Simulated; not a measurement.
Working through a single point from an input written key by key of C2H8Si2, SMILES C1C[SiH2][SiH2]1

With the program's Python interface.

Notebook, run cell by cell (the value of a cell's last expression is shown):

In [1]:
```python
import dft as az
import numpy as np
import pandas as pd
```

In [2]:
```python
deck = {
    'crystal': {
        'periodic': [False, False, False],
        'atoms': [
            {'symbol': 'C', 'position_ang': [-0.8394, 0.447, -0.6372]},
            {'symbol': 'C', 'position_ang': [-0.2059, 0.961, 0.6746]},
            {'symbol': 'Si', 'position_ang': [1.3038, -0.1779, 0.5006]},
            {'symbol': 'Si', 'position_ang': [-0.1862, -1.3134, -0.5588]},
            {'symbol': 'H', 'position_ang': [-0.5234, 0.994, -1.5688]},
            {'symbol': 'H', 'position_ang': [-1.9802, 0.5852, -0.6418]},
            {'symbol': 'H', 'position_ang': [-0.7507, 0.7477, 1.5881]},
            {'symbol': 'H', 'position_ang': [0.0927, 2.0453, 0.6861]},
            {'symbol': 'H', 'position_ang': [1.8183, -0.689, 1.8641]},
            {'symbol': 'H', 'position_ang': [2.3975, 0.4155, -0.3239]},
            {'symbol': 'H', 'position_ang': [0.0587, -1.8992, -1.8666]},
            {'symbol': 'H', 'position_ang': [-1.1082, -2.1712, 0.3175]},
        ],
    },
    'basis': {'gaussian': {'orbitals': 'def2-SVP'}},
    'hamiltonian': {'xc': 'pbe0'},
    'output': {'forces': True},
    'accuracy': 'medium',
    'scf': {'lower_state_search': 'full'},
}
session = az.Session.from_dict(deck)
rep = session.plan(threads=1).execute().report
```

In [3]:
```python
print(f'E = {rep["free_energy_ev"]:.6f} eV = {rep["free_energy_ev"] / 27.211386246:.7f} Ha')
print('converged:', rep['converged'], ' doubts:', rep['published_state_doubts'] or 'none')
symbols = ['C', 'C', 'Si', 'Si', 'H', 'H', 'H', 'H', 'H', 'H', 'H', 'H']
```
```text
E = -17942.723459 eV = -659.3829251 Ha
converged: True  doubts: none
```

In [4]:
```python
forces = np.array(rep['forces_ev_ang'])
print('largest force', round(float(np.linalg.norm(forces, axis=1).max()), 4), 'eV/A, rms', round(float(np.sqrt((forces ** 2).mean())), 4))
charges = rep['charge_distribution']
table = pd.DataFrame({'atom': symbols, 'mulliken': charges['mulliken_charges_e'], 'lowdin': charges['lowdin_charges_e']})
print(table.round(3).to_string())
print('dipole (e A):', np.round(charges['dipole_moment_e_ang'], 4) + 0.0)
```
```text
largest force 3.5631 eV/A, rms 1.0235
   atom  mulliken  lowdin
0     C    -0.320  -0.150
1     C    -0.290  -0.131
2    Si     0.232   0.214
3    Si     0.248   0.213
4     H     0.088   0.039
5     H     0.081   0.025
6     H     0.084   0.024
7     H     0.083   0.022
8     H    -0.065  -0.074
9     H    -0.041  -0.056
10    H    -0.058  -0.072
11    H    -0.043  -0.053
dipole (e A): [-0.0523  0.0876 -0.0505]
```

Notes:
- The settings weren't tested for convergence.
- The geometry is a force-field or estimated start, not a minimum of this method, and the basis set is short of its limit.
- The Löwdin charges here are taken after orthogonalising the functions within each atom; they differ from plain Löwdin charges, and their signs can be unphysical.
- Timing: 4.8 s on 1 thread of Arm Neoverse V2 (shared host), peak memory 0.3 GiB.
